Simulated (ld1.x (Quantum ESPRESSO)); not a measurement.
# Fr, PAW: a sweep of the scale of all radii

One potential is built and tested. Then the scale of all radii is changed, to learn what it costs or gains.

The numbers are computed with ld1.x (Quantum ESPRESSO) 7.5 (LDA (PW92), scalar-relativistic, spin-unpolarised reference atom).

8 further runs of the same task are left out: 4 that didn't finish, 4 set aside as unsound or not needed.

**1. Settings**

The settings as typed:

```json
{
 "element": "francium (Fr, Z = 87)",
 "type": "PAW",
 "frozen core": "[Xe] 4f14 5d10",
 "valence charge": "9",
 "reference configuration": "6s2 6p6 6d0 7s0 7p1",
 "partial waves": "6s (bound): rcut 2.65, rcutus 2.95 bohr; 7s (bound, empty): rcut 2.65, rcutus 2.95 bohr; 6p (bound): rcut 2.95, rcutus 3.45 bohr; 7p (bound): rcut 2.95, rcutus 3.45 bohr; 6d (bound, empty): rcut 3.55, rcutus 4.40 bohr; 6d channel at 1.7 Ry: rcut 3.55, rcutus 4.40 bohr",
 "local potential": "all-electron potential smoothed inside 4.00 bohr (lloc = -1)",
 "core correction": "not asked for",
 "augmentation charge": "PSQ, inside the norm-conserving radii"
}
```

The outer shells as boxes (Hund's rule for the drawing; the calculation is spin-unpolarised):

```
[Xe] core
4f [↑↓][↑↓][↑↓][↑↓][↑↓][↑↓][↑↓]
5d [↑↓][↑↓][↑↓][↑↓][↑↓]
6s [↑↓]
6p [↑↓][↑↓][↑↓]
6d [  ][  ][  ][  ][  ]
7s [  ]
7p [↑ ][  ][  ]
```

**2. The first potential**

File Fr.in:

```
 &input
   title='Fr', zed=87., rel=1, dft='PW', iswitch=3,
   config='[Rn] 6d0 7s0 7p1',
   nld=3, rlderiv=4.75, eminld=-4.0, emaxld=5.0, deld=0.02
 /
 &inputp
   pseudotype=3, lpaw=.true., tm=.true., lloc=-1, rcloc=4.00,
   nlcc=.false.,
   which_augfun='PSQ', rmatch_augfun_nc=.true.,
   file_pseudopw='Fr.UPF', file_wfcaegen='ae.wfc', file_wfcncgen='nc.wfc', file_beta='beta', file_chi='chi', file_wfcusgen='us.wfc'
 /
6
6S  1  0   2.00   0.00  2.65  2.95  0.0
7S  2  0   0.00   0.00  2.65  2.95  0.0
6P  2  1   6.00   0.00  2.95  3.45  0.0
7P  3  1   1.00   0.00  2.95  3.45  0.0
6D  3  2   0.00   0.00  3.55  4.40  0.0
6D  3  2   0.00   1.70  3.55  4.40  0.0
 &test
   configts(1)='6s2 6p6 6d0 7s0 7p1'
 /
```

Launch:

```sh
$ ld1.x < Fr.in > Fr.out
```

Output in Fr.out (without the banner and most projector matrices):

```text
     Program LD1 v.7.5
     --------------------------- All-electron run ----------------------------

     Fr
     scalar relativistic calculation

     atomic number is 87.00
     dft =PW   lsd =0 sic =0 latt =0  beta=0.20 tr2=1.0E-14
     Exchange-correlation= PW
                           (   1   4   0   0   0   0   0)
     mesh =1287 r(mesh) = 100.39294 a.u. xmin = -7.00 dx = 0.01250
     1 Ry =  13.60569312 eV, c = 137.03599908

     n l     nl                  e(Ry)          e(Ha)          e(eV)
     1 0     1S 1( 2.00)     -7448.6923     -3724.3461   -101344.6211
     2 0     2S 1( 2.00)     -1362.8262      -681.4131    -18542.1945
     2 1     2P 1( 6.00)     -1151.9602      -575.9801    -15673.2170
     3 0     3S 1( 2.00)      -336.2251      -168.1126     -4574.5762
     3 1     3P 1( 6.00)      -276.8321      -138.4161     -3766.4932
     4 0     4S 1( 2.00)       -81.3666       -40.6833     -1107.0492
     4 1     4P 1( 6.00)       -61.9318       -30.9659      -842.6249
     3 2     3D 1(10.00)      -220.8930      -110.4465     -3005.4029
     5 0     5S 1( 2.00)       -16.4218        -8.2109      -223.4296
     5 1     5P 1( 6.00)       -10.6623        -5.3311      -145.0677
     4 2     4D 1(10.00)       -40.9134       -20.4567      -556.6550
     6 0     6S 1( 2.00)        -2.2190        -1.1095       -30.1906
     5 2     5D 1(10.00)        -4.3512        -2.1756       -59.2015
     4 3     4F 1(14.00)       -18.0805        -9.0402      -245.9973
     6 1     6P 1( 6.00)        -1.0127        -0.5064       -13.7787
     6 2     6D 1( 0.00)        -0.0825        -0.0412        -1.1223
     7 0     7S 1( 0.00)        -0.2281        -0.1141        -3.1037
     7 1     7P 1( 1.00)        -0.0956        -0.0478        -1.3003

     final scf error:  4.6E-15 reached in  25 iterations

     Etot =  -48492.056759 Ry,  -24246.028379 Ha, -659768.043162 eV

     Ekin =   55861.937252 Ry,   27930.968626 Ha,  760040.375513 eV
     Encl = -121862.964003 Ry,  -60931.482001 Ha,-1658030.091280 eV
     Eh   =   18339.777530 Ry,    9169.888765 Ha,  249525.385021 eV
     Exc  =    -830.807539 Ry,    -415.403769 Ha,  -11303.712416 eV

     normalization and overlap integrals

     s(1S/1S) =  1.000000  <r> =   0.0148  <r2> =    0.0003  r(max) =   0.0090
     s(2S/2S) =  1.000000  <r> =   0.0622  <r2> =    0.0046  r(max) =   0.0528
     s(2P/2P) =  1.000000  <r> =   0.0572  <r2> =    0.0040  r(max) =   0.0443
     s(3S/3S) =  1.000000  <r> =   0.1605  <r2> =    0.0295  r(max) =   0.1491
     s(3P/3P) =  1.000000  <r> =   0.1636  <r2> =    0.0311  r(max) =   0.1491
     s(4S/4S) =  1.000000  <r> =   0.3503  <r2> =    0.1384  r(max) =   0.3317
     s(4P/4P) =  1.000000  <r> =   0.3754  <r2> =    0.1600  r(max) =   0.3531
     s(3D/3D) =  1.000000  <r> =   0.1484  <r2> =    0.0258  r(max) =   0.1220
     s(5S/5S) =  1.000000  <r> =   0.7491  <r2> =    0.6277  r(max) =   0.7023
     s(5P/5P) =  1.000000  <r> =   0.8473  <r2> =    0.8070  r(max) =   0.7859
     s(4D/4D) =  1.000000  <r> =   0.3916  <r2> =    0.1766  r(max) =   0.3576
     s(6S/6S) =  1.000000  <r> =   1.7562  <r2> =    3.4592  r(max) =   1.5826
     s(5D/5D) =  1.000000  <r> =   1.0347  <r2> =    1.2229  r(max) =   0.9131
     s(4F/4F) =  1.000000  <r> =   0.3972  <r2> =    0.1864  r(max) =   0.3156
     s(6P/6P) =  1.000000  <r> =   2.2442  <r2> =    5.7128  r(max) =   1.9330
     s(6D/6D) =  1.000000  <r> =   5.6269  <r2> =   39.3221  r(max) =   3.6114
     s(7S/7S) =  1.000000  <r> =   5.2312  <r2> =   31.1948  r(max) =   4.3562
     s(7P/7P) =  1.000000  <r> =   7.8709  <r2> =   69.9841  r(max) =   6.8318

     ------------------------ End of All-electron run ------------------------

     --------------------- Generating PAW atomic setup --------------------

      Generating local potential from pseudized AE potential:
      Matching radius rcloc =   4.0000

      Local pseudo, rcloc= 3.991 Estimated cut-off energy=     1.55 Ry

      Computing core charge for PAW:

       r > 1.40 : true rho core
       r < 1.40 : rho core = a sin(br)/r    a=  10.83  b=   1.93

      Integrated core pseudo-charge :  10.14
      Wfc-us  6S rcutus= 2.957  Estimated cut-off energy=     6.41 Ry
      Wfc-us  7S rcutus= 2.957  Estimated cut-off energy=    12.98 Ry
      Wfc-us  6P rcutus= 3.435  Estimated cut-off energy=     7.20 Ry
      Wfc-us  7P rcutus= 3.435  Estimated cut-off energy=    13.18 Ry
      Wfc-us  6D rcutus= 4.411  Estimated cut-off energy=     5.76 Ry
      Wfc-us  6D rcutus= 4.411  Estimated cut-off energy=     6.14 Ry

     Required augmentation: PSQ   radius:    4.400000
      Problem with multipole  5  2:  5  2 l3=  4     -0.0000119
      Problem with multipole  6  2:  6  2 l3=  4     -0.0000125

     Q pseudized with Bessel functions
     Expected ecutrho=      49.6822 due to l1=  1   l2=  2

     Estimated PAW energy = -860.414205 Ryd

     The PAW screened D coefficients
    -0.08450     0.36696     0.00000     0.00000     0.00000     0.00000
     0.36696     0.09826     0.00000     0.00000     0.00000     0.00000
     0.00000     0.00000    -0.47654    -0.03068     0.00000     0.00000
     0.00000     0.00000    -0.03068    -0.05043     0.00000     0.00000
     0.00000     0.00000     0.00000     0.00000    -0.01909     0.00213
     0.00000     0.00000     0.00000     0.00000     0.00213     0.20987

     The PAW descreened D coefficients (US)
    -0.57383    -0.39922     0.00000     0.00000     0.00000     0.00000
    -0.39922    -0.42160     0.00000     0.00000     0.00000     0.00000
     0.00000     0.00000     0.13694    -0.17603     0.00000     0.00000
     0.00000     0.00000    -0.17603    -0.23083     0.00000     0.00000
     0.00000     0.00000     0.00000     0.00000     0.15400     0.20103
     0.00000     0.00000     0.00000     0.00000     0.20103     0.67991

     ------------------- End of pseudopotential generation -------------------

     [... the all-electron block is printed once more ...]


     Computing logarithmic derivative in   4.72497
     Computing logarithmic derivative in   4.72497
     Computing the partial wave expansion
     R is outside the sphere for l=    0 j= 0.00
     R is outside the sphere for l=    0 j= 0.00
     R is outside the sphere for l=    1 j= 0.00
     R is outside the sphere for l=    1 j= 0.00
     R is outside the sphere for l=    2 j= 0.00
     R is outside the sphere for l=    2 j= 0.00

     ---------------------- Testing the pseudopotential ----------------------

     Fr
     scalar relativistic calculation

     atomic number is 87.00   valence charge is  9.00
     dft = SLA  PW   NOGX NOGC   lsd =0 sic =0 latt =0  beta=0.20 tr2=1.0E-14
     mesh =1287 r(mesh) = 100.39294 xmin = -7.00 dx = 0.01250

     n l     nl             e AE (Ry)        e PS (Ry)    De AE-PS (Ry)
     1 0     6S   1( 2.00)       -2.21897       -2.21897       -0.00001
     2 1     6P   1( 6.00)       -1.01272       -1.01271       -0.00000
     3 2     6D   1( 0.00)       -0.08249       -0.08249       -0.00000
     2 0     7S   1( 0.00)       -0.22812       -0.22812       -0.00000
     3 1     7P   1( 1.00)       -0.09557       -0.09557       -0.00000

     eps = 2.9E-15  iter =  4

     Etot =  -48492.056759 Ry,  -24246.028379 Ha, -659768.043162 eV
     Etotps =  -860.414205 Ry,    -430.207103 Ha,  -11706.531632 eV

     Ekin =      86.551186 Ry,      43.275593 Ha,    1177.588872 eV
     Encl =    -145.821940 Ry,     -72.910970 Ha,   -1984.008567 eV
     Ehrt =      29.664099 Ry,      14.832050 Ha,     403.600634 eV
     Ecxc =    -830.807550 Ry,    -415.403775 Ha,  -11303.712571 eV

     ---------------------- End of pseudopotential test ----------------------
```

Run time: 3.1 s. Hardware: 1 thread of Neoverse-V1, shared host. (Generation and the later configuration tests together.)

Partial waves on a coarse radial grid (AE all-electron, PS pseudo):

```tsv
r (bohr)	6s AE	6s PS
0.220	0.2192	0.2648
0.440	-0.1769	0.5084
0.660	-0.4590	0.7122
0.880	0.0003	0.8622
1.100	0.5085	0.9510
1.320	0.8058	0.9778
1.540	0.9016	0.9485
1.760	0.8686	0.8744
1.980	0.7709	0.7702
2.200	0.6502	0.6512
2.420	0.5302	0.5318
2.640	0.4222	0.4229
2.860	0.3303	0.3304
3.080	0.2550	0.2550
3.300	0.1949	0.1949
3.520	0.1477	0.1477
3.740	0.1112	0.1112
3.960	0.0833	0.0833
4.180	0.0621	0.0621
4.400	0.0461	0.0461
4.620	0.0342	0.0342
4.840	0.0253	0.0253
5.060	0.0186	0.0186
5.280	0.0138	0.0138
5.500	0.0101	0.0101
5.720	0.0074	0.0074
```

**3. Transferability test**

File Fr.test.in:

```
 &input
   title='Fr', zed=87., rel=1, dft='PW', iswitch=2,
   config='[Rn] 6d0 7s0 7p1'
 /
 &test
   file_pseudo='Fr.UPF', nconf=10,
   configts(1)='6s2 6p6 6d0 7s0 7p1',
   configts(2)='6s2 6p6 6d0 7s1 7p0',
   configts(3)='6s2 6p6 6d0 7s0 7p0',
   configts(4)='6s2 6p6 6d0 7s0.5 7p0',
   configts(5)='6s2 6p5 6d0 7s1 7p0',
   configts(6)='6s2 6p6 6d1 7s0 7p0',
   configts(7)='6s1 6p6 6d0 7s1 7p0',
   configts(8)='6s2 6p6 6d0.5 7s0.5 7p0',
   configts(9)='6s2 6p6 6d0 7s0 7p1', lsdts(9)=1,
   configts(10)='6s2 6p6 6d0 7s1 7p0', lsdts(10)=1
 /
```

Launch:

```sh
$ ld1.x < Fr.test.in > Fr.test.out
```

Fr.test.out, the pseudopotential blocks, each with the warnings that came before it:

```text
     ---------------------- Testing the pseudopotential ----------------------

     Fr
     scalar relativistic calculation

     atomic number is 87.00   valence charge is  9.00
     dft =SLA  PW   NOGX NOGC   lsd =0 sic =0 latt =0  beta=0.20 tr2=1.0E-14
     mesh =1287 r(mesh) = 100.39294 xmin = -7.00 dx = 0.01250

     n l     nl             e AE (Ry)        e PS (Ry)    De AE-PS (Ry)
     1 0     6S   1( 2.00)       -2.21897       -2.21897       -0.00001
     2 1     6P   1( 6.00)       -1.01272       -1.01271       -0.00000
     3 2     6D   1( 0.00)       -0.08249       -0.08249       -0.00000
     2 0     7S   1( 0.00)       -0.22812       -0.22812       -0.00000
     3 1     7P   1( 1.00)       -0.09557       -0.09557       -0.00000

     eps = 2.9E-15  iter =  4

     Etot =  -48492.056758 Ry,  -24246.028379 Ha, -659768.043159 eV
     Etotps =  -860.414205 Ry,    -430.207103 Ha,  -11706.531632 eV

     Ekin =      86.551186 Ry,      43.275593 Ha,    1177.588872 eV
     Encl =    -145.821940 Ry,     -72.910970 Ha,   -1984.008567 eV
     Ehrt =      29.664099 Ry,      14.832050 Ha,     403.600634 eV
     Ecxc =    -830.807550 Ry,    -415.403775 Ha,  -11303.712571 eV

     ---------------------- End of pseudopotential test ----------------------

     ---------------------- Testing the pseudopotential ----------------------

     Fr
     [...]
     n l     nl             e AE (Ry)        e PS (Ry)    De AE-PS (Ry)
     1 0     6S   1( 2.00)       -2.10930       -2.10958        0.00027
     2 1     6P   1( 6.00)       -0.90692       -0.90703        0.00011
     3 2     6D   1( 0.00)       -0.02290       -0.02294        0.00004
     2 0     7S   1( 1.00)       -0.17153       -0.17155        0.00002
     3 1     7P   1( 0.00)       -0.04785       -0.04784       -0.00001

     eps = 2.7E-15  iter = 11

     Etot =  -48492.183785 Ry,  -24246.091892 Ha, -659769.771441 eV
     Etotps =  -860.541223 Ry,    -430.270612 Ha,  -11708.259802 eV
     dEtot_ae =      -0.127026 Ry
     dEtot_ps =      -0.127018 Ry,   Delta E=      -0.000008 Ry

     [...]
     ---------------------- End of pseudopotential test ----------------------

     ---------------------- Testing the pseudopotential ----------------------

     Fr
     [...]
     n l     nl             e AE (Ry)        e PS (Ry)    De AE-PS (Ry)
     1 0     6S   1( 2.00)       -2.50255       -2.50272        0.00018
     2 1     6P   1( 6.00)       -1.29411       -1.29418        0.00007
     3 2     6D   1( 0.00)       -0.30426       -0.30440        0.00014
     2 0     7S   1( 0.00)       -0.44069       -0.44070        0.00001
     3 1     7P   1( 0.00)       -0.23984       -0.23985        0.00001

     eps = 7.5E-15  iter =  8

     Etot =  -48491.875808 Ry,  -24245.937904 Ha, -659765.581207 eV
     Etotps =  -860.233222 Ry,    -430.116611 Ha,  -11704.069236 eV
     dEtot_ae =       0.180950 Ry
     dEtot_ps =       0.180983 Ry,   Delta E=      -0.000033 Ry

     [...]
     ---------------------- End of pseudopotential test ----------------------

     ---------------------- Testing the pseudopotential ----------------------

     Fr
     [...]
     n l     nl             e AE (Ry)        e PS (Ry)    De AE-PS (Ry)
     1 0     6S   1( 2.00)       -2.29494       -2.29516        0.00021
     2 1     6P   1( 6.00)       -1.09031       -1.09039        0.00008
     3 2     6D   1( 0.00)       -0.15713       -0.15712       -0.00001
     2 0     7S   1( 0.50)       -0.30806       -0.30807        0.00001
     3 1     7P   1( 0.00)       -0.15145       -0.15144       -0.00001

     eps = 9.6E-15  iter = 22

     Etot =  -48492.064265 Ry,  -24246.032133 Ha, -659768.145297 eV
     Etotps =  -860.421696 Ry,    -430.210848 Ha,  -11706.633557 eV
     dEtot_ae =      -0.007507 Ry
     dEtot_ps =      -0.007491 Ry,   Delta E=      -0.000016 Ry

     [...]
     ---------------------- End of pseudopotential test ----------------------

     Warning: n=1, l=0 expected 0 nodes, found 1
     ---------------------- Testing the pseudopotential ----------------------

     Fr
     [...]
     n l     nl             e AE (Ry)        e PS (Ry)    De AE-PS (Ry)
     1 0     6S   1( 2.00)       -2.77595       -2.77881        0.00286
     2 1     6P   1( 5.00)       -1.52643       -1.52778        0.00134
     3 2     6D   1( 0.00)       -0.44686       -0.44750        0.00064
     2 0     7S   1( 1.00)       -0.56543       -0.56544        0.00001
     3 1     7P   1( 0.00)       -0.34396       -0.34470        0.00074

     eps = 5.2E-15  iter =  9

     Etot =  -48490.975027 Ry,  -24245.487513 Ha, -659753.325451 eV
     Etotps =  -859.330970 Ry,    -429.665485 Ha,  -11691.793467 eV
     dEtot_ae =       1.081732 Ry
     dEtot_ps =       1.083235 Ry,   Delta E=      -0.001504 Ry

     [...]
     ---------------------- End of pseudopotential test ----------------------

     ---------------------- Testing the pseudopotential ----------------------

     Fr
     [...]
     n l     nl             e AE (Ry)        e PS (Ry)    De AE-PS (Ry)
     1 0     6S   1( 2.00)       -2.14656       -2.14703        0.00047
     2 1     6P   1( 6.00)       -0.94378       -0.94403        0.00025
     3 2     6D   1( 1.00)       -0.04814       -0.04819        0.00005
     2 0     7S   1( 0.00)       -0.19331       -0.19337        0.00005
     3 1     7P   1( 0.00)       -0.07209       -0.07210        0.00001

     eps = 7.6E-15  iter = 12

     Etot =  -48492.037404 Ry,  -24246.018702 Ha, -659767.779821 eV
     Etotps =  -860.394728 Ry,    -430.197364 Ha,  -11706.266637 eV
     dEtot_ae =       0.019355 Ry
     dEtot_ps =       0.019477 Ry,   Delta E=      -0.000122 Ry

     [...]
     ---------------------- End of pseudopotential test ----------------------

     Warning: n=2, l=1 expected 0 nodes, found 1
     ---------------------- Testing the pseudopotential ----------------------

     Fr
     [...]
     n l     nl             e AE (Ry)        e PS (Ry)    De AE-PS (Ry)
     1 0     6S   1( 1.00)       -2.84574       -2.85051        0.00477
     2 1     6P   1( 6.00)       -1.57497       -1.57707        0.00210
     3 2     6D   1( 0.00)       -0.46147       -0.46208        0.00061
     2 0     7S   1( 1.00)       -0.57335       -0.57337        0.00001
     3 1     7P   1( 0.00)       -0.34710       -0.34915        0.00204

     eps = 8.7E-15  iter =  9

     Etot =  -48489.714998 Ry,  -24244.857499 Ha, -659736.181889 eV
     Etotps =  -858.068630 Ry,    -429.034315 Ha,  -11674.618455 eV
     dEtot_ae =       2.341760 Ry
     dEtot_ps =       2.345575 Ry,   Delta E=      -0.003815 Ry

     [...]
     ---------------------- End of pseudopotential test ----------------------

     ---------------------- Testing the pseudopotential ----------------------

     Fr
     [...]
     n l     nl             e AE (Ry)        e PS (Ry)    De AE-PS (Ry)
     1 0     6S   1( 2.00)       -2.12947       -2.12986        0.00039
     2 1     6P   1( 6.00)       -0.92684       -0.92704        0.00020
     3 2     6D   1( 0.50)       -0.03743       -0.03749        0.00005
     2 0     7S   1( 0.50)       -0.18379       -0.18383        0.00005
     3 1     7P   1( 0.00)       -0.06221       -0.06221        0.00001

     eps = 8.8E-17  iter = 12

     Etot =  -48492.110203 Ry,  -24246.055102 Ha, -659768.770315 eV
     Etotps =  -860.467603 Ry,    -430.233802 Ha,  -11707.258152 eV
     dEtot_ae =      -0.053445 Ry
     dEtot_ps =      -0.053398 Ry,   Delta E=      -0.000047 Ry

     [...]
     ---------------------- End of pseudopotential test ----------------------

     ---------------------- Testing the pseudopotential ----------------------

     Fr
     [...]
     n l     nl             e AE (Ry)        e PS (Ry)    De AE-PS (Ry)
     1 0     6S   1( 1.00)       -2.21538       -2.21537       -0.00002
     2 1     6P   1( 3.00)       -1.00955       -1.00954       -0.00001
     3 2     6D   1( 0.00)       -0.08757       -0.08757       -0.00001
     2 0     7S   1( 0.00)       -0.23472       -0.23470       -0.00002
     3 1     7P   1( 1.00)       -0.10302       -0.10302        0.00000
     1 0     6S   2( 1.00)       -2.21418       -2.21417       -0.00001
     2 1     6P   2( 3.00)       -1.00766       -1.00764       -0.00001
     3 2     6D   2( 0.00)       -0.06755       -0.06755        0.00000
     2 0     7S   2( 0.00)       -0.21160       -0.21161        0.00001
     3 1     7P   2( 0.00)       -0.07662       -0.07661       -0.00001

     eps = 8.9E-16  iter =  8

     Etot =  -48492.062501 Ry,  -24246.031250 Ha, -659768.121289 eV
     Etotps =  -860.419944 Ry,    -430.209972 Ha,  -11706.609719 eV
     dEtot_ae =      -0.005742 Ry
     dEtot_ps =      -0.005739 Ry,   Delta E=      -0.000003 Ry

     [...]
     ---------------------- End of pseudopotential test ----------------------

     ---------------------- Testing the pseudopotential ----------------------

     Fr
     [...]
     n l     nl             e AE (Ry)        e PS (Ry)    De AE-PS (Ry)
     1 0     6S   1( 1.00)       -2.10727       -2.10746        0.00019
     2 1     6P   1( 3.00)       -0.90694       -0.90698        0.00004
     3 2     6D   1( 0.00)       -0.03134       -0.03138        0.00005
     2 0     7S   1( 1.00)       -0.18350       -0.18353        0.00003
     3 1     7P   1( 0.00)       -0.05450       -0.05447       -0.00003
     1 0     6S   2( 1.00)       -2.10518       -2.10541        0.00023
     2 1     6P   2( 3.00)       -0.90079       -0.90087        0.00008
     3 2     6D   2( 0.00)       -0.00656       -0.00656       -0.00000
     2 0     7S   2( 0.00)       -0.14986       -0.14984       -0.00002
     3 1     7P   2( 0.00)       -0.03293       -0.03292       -0.00001

     eps = 3.4E-15  iter = 11

     Etot =  -48492.191861 Ry,  -24246.095931 Ha, -659769.881324 eV
     Etotps =  -860.549314 Ry,    -430.274657 Ha,  -11708.369886 eV
     dEtot_ae =      -0.135103 Ry
     dEtot_ps =      -0.135109 Ry,   Delta E=       0.000006 Ry

     [...]
     ---------------------- End of pseudopotential test ----------------------
```

Energies count from the reference configuration 6s2 6p6 6d0 7s0 7p1; the error is all-electron less pseudo. Spin-polarised rows fill open shells by Hund's rule and count from the unpolarised reference. A star marks tests that logged a warning.

| valence configuration | charge | ΔE all-electron (eV) | error AE − PS (meV) |
| --- | --- | --- | --- |
| 6s2 6p6 6d0 7s1 7p0 | 0 | -1.728 | -0.1 |
| 6s2 6p6 6d0 7s0 7p0 | +1 | 2.462 | -0.4 |
| 6s2 6p6 6d0 7s0.5 7p0 | +0.5 | -0.102 | -0.2 |
| 6s2 6p5 6d0 7s1 7p0 * | +1 | 14.718 | -20 |
| 6s2 6p6 6d1 7s0 7p0 | 0 | 0.263 | -1.7 |
| 6s1 6p6 6d0 7s1 7p0 * | +1 | 31.861 | -52 |
| 6s2 6p6 6d0.5 7s0.5 7p0 | 0 | -0.727 | -0.6 |
| 6s2 6p6 6d0 7s0 7p1 (spin-polarised) | 0 | -0.078 | 0.0 |
| 6s2 6p6 6d0 7s1 7p0 (spin-polarised) | 0 | -1.838 | +0.1 |

(Continued in part 2 of 2.)
